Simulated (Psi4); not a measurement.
# InH2 (SMILES [InH2]): UMP2/def2-TZVPD (core potential, sweep point 8)

What is the vertical ionisation energy of InH2 at UMP2/def2-TZVPD (core potential, sweep point 8)? 

The calculation is run with Psi4 1.11.

2 further runs of the same task are left out: 2 set aside as unsound or not needed.

## (1) Starting point

InH2 has 3 atoms, charge 0, and is taken as a doublet. As SMILES, `[InH2]`. The coordinates come from a PBE0-D4/def2-TZVP relaxation.

Bond lengths: In1–H2 1.758 Å, In1–H3 1.758 Å. Angles: H2–In1–H3 120.6°.

## (2) The energy at UMP2/def2-TZVPD (core potential, sweep point 8)

job.dat

```
memory 1600 mb

molecule {
  0 2
  In     0.72678867    -0.80388949     0.28308097
  H      1.30636767     2.39125944     0.98568115
  H     -2.05394332    -1.70982420    -1.29389548
  units bohr
  symmetry c1
}

set globals {
  basis def2-TZVPD
  reference uhf
  puream true
  scf_type pk
  num_frozen_docc 4
  mp2_type conv
  maxiter 150
}

E, wfn = energy('mp2', return_wfn=True)
print_variables()
```

Command:

```sh
psi4 job.dat job.out -n 1
```

job.out:

```text
[...]
    !!!  WARNING: ECP capability is in beta. Please check occupations closely.  !!!
[...]
  Running in c1 symmetry.
[...]
  Nuclear repulsion =   12.814194973493310
[...]
  Multiplicity = 2
[...]
  Nalpha       = 12
  Nbeta        = 11
[...]
    Number of basis functions: 74
[...]
   @UHF iter   1:  -190.27281218675063   -1.01790e+00   4.71028e-03 ADIIS/DIIS
[...]
   @UHF iter  14:  -190.32564574534285   -1.36424e-11   6.11728e-09 DIIS
[...]
   @S^2 Observed:                7.584811621E-01
[...]
    Orbital Energies [Eh]
    ---------------------
    Alpha Occupied:
       1A     -5.384765     2A     -3.643954     3A     -3.638504
       4A     -3.633072     5A     -1.031758     6A     -1.027388
       7A     -1.022957     8A     -1.022884     9A     -1.018058
      10A     -0.549257    11A     -0.419808    12A     -0.285036
    Alpha Virtual:
      13A      0.007718    14A      0.044072    15A      0.080973
      16A      0.082420    17A      0.094557    18A      0.095407
      19A      0.096452    20A      0.104310    21A      0.110106
      22A      0.142110    23A      0.193835    24A      0.222939
      25A      0.246570    26A      0.288640    27A      0.299184
[...]
  @UHF Final Energy:  -190.32564574534285
   => Energetics <=
    Nuclear Repulsion Energy =             12.8141949734933096
    One-Electron Energy =                -361.3112955834330364
    Two-Electron Energy =                 158.1714548645968534
    Total Energy =                       -190.3256457453428538
  UHF NO Occupations:
  HONO-2 :   10  A 1.9986249
  HONO-1 :   11  A 1.9975597
[...]
 Multipole Moments:
 ------------------------------------------------------------------------------------
     Multipole            Electronic (a.u.)      Nuclear  (a.u.)        Total (a.u.)
 ------------------------------------------------------------------------------------
 L = 1.  Multiply by 2.5417464519 to convert [e a0] to [Debye]
 Dipole X            :          2.0318777           -1.8881271            0.1437506
 Dipole Y            :         -1.9868618            1.8464449           -0.1404169
 Dipole Z            :          0.0000017           -0.0000000            0.0000017
 Magnitude           :                                                    0.2009506
[...]
	SCS-MP2 Total Energy (a.u.)        :  -190.57522029004298
	SOS-MP2 Total Energy (a.u.)        :  -190.54624463874322
	SCSN-MP2 Total Energy (a.u.)       :  -190.47863718420547
[...]
	SOS-PI-MP2 Total Energy (a.u.)     :  -190.58301112097661
[...]
	MP2 Total Energy (a.u.)            :  -190.59640511040905
[...]
```

Run time: 3.3 s. Hardware: 1 thread of Intel Xeon Platinum 8488C (Sapphire Rapids), shared host; peak memory 0.32 GiB.

## (3) The singlet cation, same level

calc.dat

```
memory 1600 MB

molecule {
  1 1
  In     0.72678867    -0.80388949     0.28308097
  H      1.30636767     2.39125944     0.98568115
  H     -2.05394332    -1.70982420    -1.29389548
  units au
  symmetry c1
}

set globals {
  basis def2-TZVPD
  reference rhf
  puream true
  scf_type pk
  num_frozen_docc 4
  mp2_type conv
}

energy('mp2')
print_variables()
```

Command:

```sh
psi4 calc.dat calc.out -n 1
```

calc.out:

```text
[...]
    !!!  WARNING: ECP capability is in beta. Please check occupations closely.  !!!
[...]
  Running in c1 symmetry.
[...]
  Nuclear repulsion =   12.814194973493310
[...]
  Multiplicity = 1
[...]
  Nalpha       = 11
  Nbeta        = 11
[...]
    Number of basis functions: 74
[...]
   @RHF iter   1:  -190.02315470129059   -7.68243e-01   4.18749e-03 DIIS/ADIIS
[...]
   @RHF iter   9:  -190.05871545276011   -1.65130e-11   6.67142e-09 DIIS
[...]
    Orbital Energies [Eh]
    ---------------------
    Doubly Occupied:
       1A     -5.667788     2A     -3.926558     3A     -3.925153
       4A     -3.915421     5A     -1.313725     6A     -1.313043
       7A     -1.306277     8A     -1.301381     9A     -1.299577
      10A     -0.765628    11A     -0.634906
[...]
  @RHF Final Energy:  -190.05871545276011
   => Energetics <=
    Nuclear Repulsion Energy =             12.8141949734933096
    One-Electron Energy =                -355.0069024744239528
    Two-Electron Energy =                 152.1339920481705121
    Total Energy =                       -190.0587154527601115
[...]
 Multipole Moments:
 ------------------------------------------------------------------------------------
     Multipole            Electronic (a.u.)      Nuclear  (a.u.)        Total (a.u.)
 ------------------------------------------------------------------------------------
 L = 1.  Multiply by 2.5417464519 to convert [e a0] to [Debye]
 Dipole X            :          2.4012297           -1.8881271            0.5131025
 Dipole Y            :         -2.3482399            1.8464449           -0.5017950
 Dipole Z            :          0.0000000           -0.0000000            0.0000000
 Magnitude           :                                                    0.7176855
[...]
	SCS-MP2 Total Energy (a.u.)        :  -190.30001655363307
	SOS-MP2 Total Energy (a.u.)        :  -190.27299832393820
	SCSN-MP2 Total Energy (a.u.)       :  -190.20137170554909
[...]
	SOS-PI-MP2 Total Energy (a.u.)     :  -190.30871213580122
[...]
	MP2 Total Energy (a.u.)            :  -190.31833920115983
[...]
```

Run time: 2.8 s. Hardware: 1 thread of Intel Xeon Platinum 8488C (Sapphire Rapids), shared host; peak memory 0.31 GiB.

## (4) Results

At UMP2/def2-TZVPD (core potential, sweep point 8), 4 core orbitals frozen:

| quantity | value |
| --- | --- |
| doublet InH2: total energy | -190.59641 Eh |
| doublet InH2: HOMO energy (Hartree–Fock orbitals) (highest over α and β) | -7.76 eV |
| doublet InH2: LUMO energy (Hartree–Fock orbitals) (lowest over α and β) | 0.21 eV |
| doublet InH2: correlation energy (4 core orbitals frozen) | -270.8 mEh |
| doublet InH2: ⟨S²⟩ of the reference determinant | 0.758 |
| singlet cation: total energy | -190.31834 Eh |
| singlet cation: HOMO energy (Hartree–Fock orbitals) | -17.28 eV |
| singlet cation: LUMO energy (Hartree–Fock orbitals) | -6.79 eV |
| singlet cation: HOMO–LUMO gap (Hartree–Fock orbitals) | 10.49 eV |
| singlet cation: correlation energy (4 core orbitals frozen) | -259.6 mEh |
| vertical ionisation energy (to the singlet cation) | 7.567 eV |

What this shows: The vertical ionisation energy comes to 7.57 eV (730 kJ/mol). 
